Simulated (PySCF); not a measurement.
# CH9Ge2NO: runs on many settings

Which settings matter for CH9Ge2NO (`[CH3][GeH2][O][GeH2][NH2]`)?

Programs: PySCF 2.14.0, with density-fitted response routines of our own. Each step states its level of theory. These are calculated values for one molecule in the gas phase, unless marked as measured. Atoms are numbered from 0 throughout.

## Step 1: The molecule as given

14 atoms, charge 0, multiplicity 1; geometry from: GFN2-xTB.

Bonds of the start (Å): C0–Ge1 1.97, Ge1–O2 1.75, O2–Ge3 1.73, Ge3–N4 1.81, C0–H5 1.09, C0–H6 1.09, C0–H7 1.09, Ge1–H8 1.51, Ge1–H9 1.51, Ge3–H10 1.51, Ge3–H11 1.50, N4–H12 1.01, N4–H13 1.01.

## Step 2: Excited states and response: BLYP/6-31G

Job settings and geometry (Å):

```
{"job": {"kind": "uv", "xc": "BLYP", "basis": "6-31G", "nstates": 6, "ntriplets": 0, "tda": false, "scf": {"guess": "huckel"}}, "charge": 0, "multiplicity": 1}
C     -2.117182    -0.587944    -0.304299
Ge    -1.185513     0.507447     1.034935
O      0.272261     1.184538     0.336790
Ge     1.572980     0.687575    -0.694125
N      2.147798    -0.914343    -0.077420
H     -2.320830     0.004986    -1.193584
H     -3.058334    -0.968203     0.081578
H     -1.490751    -1.430509    -0.589620
H     -1.908435     1.757436     1.468233
H     -0.757899    -0.271746     2.259527
H      2.510310     1.866265    -0.602217
H      1.078143     0.455719    -2.096353
H      2.327923    -0.960040     0.917025
H      2.928850    -1.331655    -0.562635
```

With the program's defaults for keys left out, this is: TDDFT BLYP/6-31G, vertical, gas phase, core orbitals frozen in the response.

Command:

```console
$ OMP_NUM_THREADS=1 python probes_run.py task.json out
```

The driver reads the jobs from task.json and runs them one after another.

The program printed:

```text
final grid: 107832 points
cycle   1  E = -4322.0004737651  dE =  3.263e+00  |g| = 4.225e+00  |ddm| = 6.525e+00
cycle   2  E = -4304.6297295434  dE =  1.737e+01  |g| = 6.505e+00  |ddm| = 1.163e+01
cycle   3  E = -4326.2909644636  dE = -2.166e+01  |g| = 1.377e+00  |ddm| = 1.067e+01
cycle   4  E = -4326.2762741650  dE =  1.469e-02  |g| = 1.462e+00  |ddm| = 3.472e+00
cycle   5  E = -4326.7550129270  dE = -4.787e-01  |g| = 4.255e-01  |ddm| = 2.082e+00
cycle   6  E = -4326.8032303734  dE = -4.822e-02  |g| = 1.217e-01  |ddm| = 6.590e-01
cycle   7  E = -4326.8055627501  dE = -2.332e-03  |g| = 4.267e-02  |ddm| = 1.546e-01
cycle   8  E = -4326.8057929417  dE = -2.302e-04  |g| = 1.026e-02  |ddm| = 4.120e-02
cycle   9  E = -4326.8058123088  dE = -1.937e-05  |g| = 4.439e-03  |ddm| = 1.266e-02
cycle  10  E = -4326.8058173550  dE = -5.046e-06  |g| = 8.858e-04  |ddm| = 5.519e-03
cycle  11  E = -4326.8058175535  dE = -1.985e-07  |g| = 1.906e-04  |ddm| = 1.096e-03
cycle  12  E = -4326.8058175583  dE = -4.870e-09  |g| = 7.265e-05  |ddm| = 2.636e-04
cycle  13  E = -4326.8058175593  dE = -9.541e-10  |g| = 8.378e-06  |ddm| = 6.781e-05
converged SCF energy = -4326.8058175593

Static polarisability (au): isotropic 67.853, principal 62.984 64.906 75.670

Singlet excitations
state   eV       nm        f      main configurations
  1   5.4417    227.8   0.00778   H->L 0.96
  2   5.8815    210.8   0.03642   H->L+1 0.94
  3   6.0875    203.7   0.00554   H-1->L 0.94
  4   6.2851    197.3   0.00626   H-1->L+1 0.92
  5   6.3122    196.4   0.01066   H-2->L 0.96
  6   6.3350    195.7   0.00484   H->L+2 0.98
```

Wall time 18 s (1 thread of Arm Neoverse V1, shared host); peak memory 0.41 GiB.

The orbitals next to the gap, with their largest atomic shares:

```csv
orbital,eV,atoms
HOMO−3,-7.73,"C0 29 %, Ge1 25 %, Ge3 8 %"
HOMO−2,-6.14,"O2 69 %, H8 9 %, H9 6 %"
HOMO−1,-5.90,"O2 66 %, C0 12 %, H11 8 %"
HOMO,-5.33,"N4 86 %, H10 9 %"
LUMO,0.02,"Ge3 46 %, Ge1 33 %, O2 14 %"
LUMO+1,0.29,"Ge3 35 %, N4 20 %, Ge1 19 %"
LUMO+2,0.96,"Ge1 38 %, C0 25 %, Ge3 18 %"
```

With each of the 6 states as a Gaussian band of 0.4 eV half-width at 1/e, the curve within the window shown has maxima at 207 nm (ε 2,100) L/(mol cm). Beyond the last state computed it falls off for lack of states. The curve at chosen wavelengths:

nm, ε (L/mol/cm) and a bar:
```
      187        532 #######
      190        822 ############
      193       1141 ################
      195       1352 ###################
      198       1642 ########################
      201       1876 ###########################
      204       2033 #############################
      206       2086 ##############################
      209       2079 ##############################
      212       1974 ############################
      215       1789 ##########################
      217       1636 #######################
      220       1386 ####################
      223       1138 ################
      226        912 #############
      228        778 ###########
      231        606 ########
      234        465 ######
      237        352 #####
      239        289 ####
      242        212 ###
      245        152 ##
      248        106 #
      250         82 #
      253         55 
      256         36
```

Ground-state properties from the same run:

```csv
property,computed
dipole moment (D),1.69
polarisability (Å³),10.05
HOMO–LUMO gap (eV),5.35
−ε(HOMO) (eV),5.33
```

## Step 3: Shielding tensors: wB97X/pcSseg-1

Settings changed since step 2:

```diff
@@ -1,2 +1,2 @@
-{"job": {"kind": "uv", "xc": "BLYP", "basis": "6-31G", "nstates": 6, "ntriplets": 0, "tda": false, "scf": {"guess": "huckel"}}, "charge": 0, "multiplicity": 1}
+{"job": {"kind": "nmr", "xc": "wB97X", "basis": "pcSseg-1", "pop": true}, "charge": 0, "multiplicity": 1}
 C     -2.117182    -0.587944    -0.304299
```

Method: GIAO wB97X/pcSseg-1 NMR shielding, non-relativistic, gas phase.

The program printed:

```text
coarse grid: 52560 points
cycle   1  E = -4326.9385721543  dE = -1.004e+00  |g| = 1.443e+00  |ddm| = 3.449e+00
cycle   2  E = -4326.8579013577  dE =  8.067e-02  |g| = 1.531e+00  |ddm| = 1.405e+00
cycle   3  E = -4327.1466795976  dE = -2.888e-01  |g| = 1.821e-01  |ddm| = 8.613e-01
cycle   4  E = -4327.1517874225  dE = -5.108e-03  |g| = 7.244e-02  |ddm| = 1.326e-01
cycle   5  E = -4327.1525110498  dE = -7.236e-04  |g| = 6.253e-03  |ddm| = 4.243e-02
cycle   6  E = -4327.1525226793  dE = -1.163e-05  |g| = 2.709e-03  |ddm| = 1.067e-02
cycle   7  E = -4327.1525242845  dE = -1.605e-06  |g| = 6.869e-04  |ddm| = 2.509e-03
final grid: 107832 points
cycle   8  E = -4327.1522374861  dE = -4.126e-07  |g| = 6.808e-04  |ddm| = 1.488e-03
cycle   9  E = -4327.1522374987  dE = -1.256e-08  |g| = 6.752e-04  |ddm| = 8.440e-04
cycle  10  E = -4327.1522375812  dE = -8.250e-08  |g| = 4.573e-05  |ddm| = 3.840e-04
cycle  11  E = -4327.1522375820  dE = -7.658e-10  |g| = 3.660e-05  |ddm| = 8.507e-05
cycle  12  E = -4327.1522375822  dE = -2.510e-10  |g| = 6.714e-06  |ddm| = 3.285e-05
converged SCF energy = -4327.1522375822

GIAO shielding tensors (ppm)
atom      isotropic    diamagn.    paramagn.     s11        s22        s33       span
  0 C      190.954     252.572     -61.618    180.814    193.119    198.930     18.116
  1 Ge    1353.955    2755.548   -1401.593   1204.890   1328.328   1528.646    323.757
  2 O      337.588     409.560     -71.972    262.740    355.998    394.026    131.286
  3 Ge    1339.726    2756.061   -1416.335   1266.388   1312.890   1439.901    173.513
  4 N      258.222     318.014     -59.792    214.641    263.740    296.286     81.645
  5 H       31.079      31.013       0.065     26.395     28.592     38.248     11.852
  6 H       31.614      28.678       2.936     26.620     27.542     40.680     14.060
  7 H       30.818      32.624      -1.806     25.435     29.696     37.322     11.887
  8 H       26.662      29.075      -2.413     19.487     22.151     38.347     18.859
  9 H       26.599      30.176      -3.577     19.574     22.782     37.441     17.867
 10 H       26.385      28.828      -2.442     19.162     21.258     38.736     19.574
 11 H       26.779      30.292      -3.514     20.203     22.107     38.027     17.824
 12 H       31.577      32.210      -0.634     23.612     28.695     42.422     18.810
 13 H       32.007      29.786       2.222     23.904     26.513     45.605     21.701
```

Run time: 36 s. Hardware: 1 thread of Arm Neoverse V1, shared host; peak memory 0.93 GiB.

The references, computed at this level on geometries of the same kind, shield at (ppm): 1H TMS 31.81, 13C TMS 189.6, 15N NH3 268.6, 17O H2O 337.5. Their shielding less the atom's gives the shift. The references are single molecules in the gas phase, so shifts against H2O, NH3, PH3, H3PO4 or CFCl3 are not on the usual liquid scales and can be off by tens of ppm. Atoms listed in one row are averaged.

```csv
atoms,environment,σ (ppm),δ (ppm)
C0,methyl carbon bonded to Ge,191.0,-1.3
"H10, H11","hydrogen on a germanium bonded to N, O",26.58,5.23
"H8, H9","hydrogen on a germanium bonded to C, O",26.63,5.18
"H5, H6, H7",hydrogen on a methyl carbon bonded to Ge,31.17,0.64
"H12, H13",hydrogen on a nitrogen bonded to Ge,31.79,0.02
Ge3,"germanium bonded to N, O, 2 H",1340,–
Ge1,"germanium bonded to C, O, 2 H",1354,–
O2,oxygen bonded to 2 Ge,337.6,-0.1
N4,"nitrogen bonded to Ge, 2 H",258.2,10.3
```

Charges from the same density, by scheme (e):

```csv
atoms,Mulliken,IAO,Hirshfeld,ESP fit
C0,-0.53,-0.69,-0.20,-0.71
Ge1,0.73,0.92,0.43,0.75
O2,-0.91,-0.85,-0.36,-0.60
Ge3,0.91,1.03,0.46,0.82
N4,-0.66,-0.82,-0.33,-1.00
```

Mayer bond orders: C0–Ge1 0.98, Ge1–O2 0.79, O2–Ge3 0.85, Ge3–N4 0.93.

## Step 4: Ultraviolet spectrum: BLYP/pcSseg-1

Settings changed since step 3:

```diff
@@ -1,2 +1,2 @@
-{"job": {"kind": "nmr", "xc": "wB97X", "basis": "pcSseg-1", "pop": true}, "charge": 0, "multiplicity": 1}
+{"job": {"kind": "uv", "xc": "BLYP", "basis": "pcSseg-1", "nstates": 6, "ntriplets": 2, "tda": false, "grid": 4}, "charge": 0, "multiplicity": 1}
 C     -2.117182    -0.587944    -0.304299
```

With the program's defaults for keys left out, this is: TDDFT BLYP/pcSseg-1, vertical, gas phase, core orbitals frozen in the response.

The program printed:

```text
coarse grid: 52560 points
cycle   1  E = -4326.7436998578  dE = -7.686e-01  |g| = 1.983e+00  |ddm| = 3.628e+00
cycle   2  E = -4324.8183307719  dE =  1.925e+00  |g| = 3.583e+00  |ddm| = 4.434e+00
cycle   3  E = -4326.9627572002  dE = -2.144e+00  |g| = 1.034e+00  |ddm| = 4.126e+00
cycle   4  E = -4327.1546541786  dE = -1.919e-01  |g| = 1.874e-01  |ddm| = 7.506e-01
cycle   5  E = -4327.1562456283  dE = -1.591e-03  |g| = 1.486e-01  |ddm| = 2.692e-01
cycle   6  E = -4327.1611183917  dE = -4.873e-03  |g| = 2.987e-02  |ddm| = 1.435e-01
cycle   7  E = -4327.1612644288  dE = -1.460e-04  |g| = 1.046e-02  |ddm| = 2.947e-02
cycle   8  E = -4327.1612895961  dE = -2.517e-05  |g| = 2.382e-03  |ddm| = 9.958e-03
cycle   9  E = -4327.1612909125  dE = -1.316e-06  |g| = 4.324e-04  |ddm| = 2.376e-03
final grid: 286488 points
cycle  10  E = -4327.1613759958  dE =  5.725e-08  |g| = 1.118e-03  |ddm| = 2.594e-03
cycle  11  E = -4327.1613747136  dE =  1.282e-06  |g| = 2.885e-03  |ddm| = 2.805e-03
cycle  12  E = -4327.1613762246  dE = -1.511e-06  |g| = 1.343e-04  |ddm| = 2.040e-03
cycle  13  E = -4327.1613762283  dE = -3.678e-09  |g| = 4.660e-05  |ddm| = 1.443e-04
cycle  14  E = -4327.1613762287  dE = -4.411e-10  |g| = 6.086e-06  |ddm| = 3.993e-05
converged SCF energy = -4327.1613762287

Static polarisability (au): isotropic 76.390, principal 71.563 75.085 82.523

Singlet excitations
state   eV       nm        f      main configurations
  1   5.8136    213.3   0.01238   H->L 0.99
  2   6.1207    202.6   0.02555   H->L+1 0.94
  3   6.3411    195.5   0.00164   H->L+2 0.95
  4   6.4625    191.9   0.00178   H-1->L 0.91, H-1->L+1 0.08
  5   6.5474    189.4   0.00868   H-1->L+1 0.88, H-1->L 0.08
  6   6.8053    182.2   0.00115   H-2->L 0.84, H->L+3 0.09

Triplet excitations (Tamm-Dancoff, eV): 5.6361 5.6885
```

Run time: 43 s. Hardware: 1 thread of Arm Neoverse V1, shared host; peak memory 0.65 GiB.

In short: HOMO -5.72 eV, LUMO 0.03 eV; lowest singlet 5.81 eV.

[end of part 1 of 2]
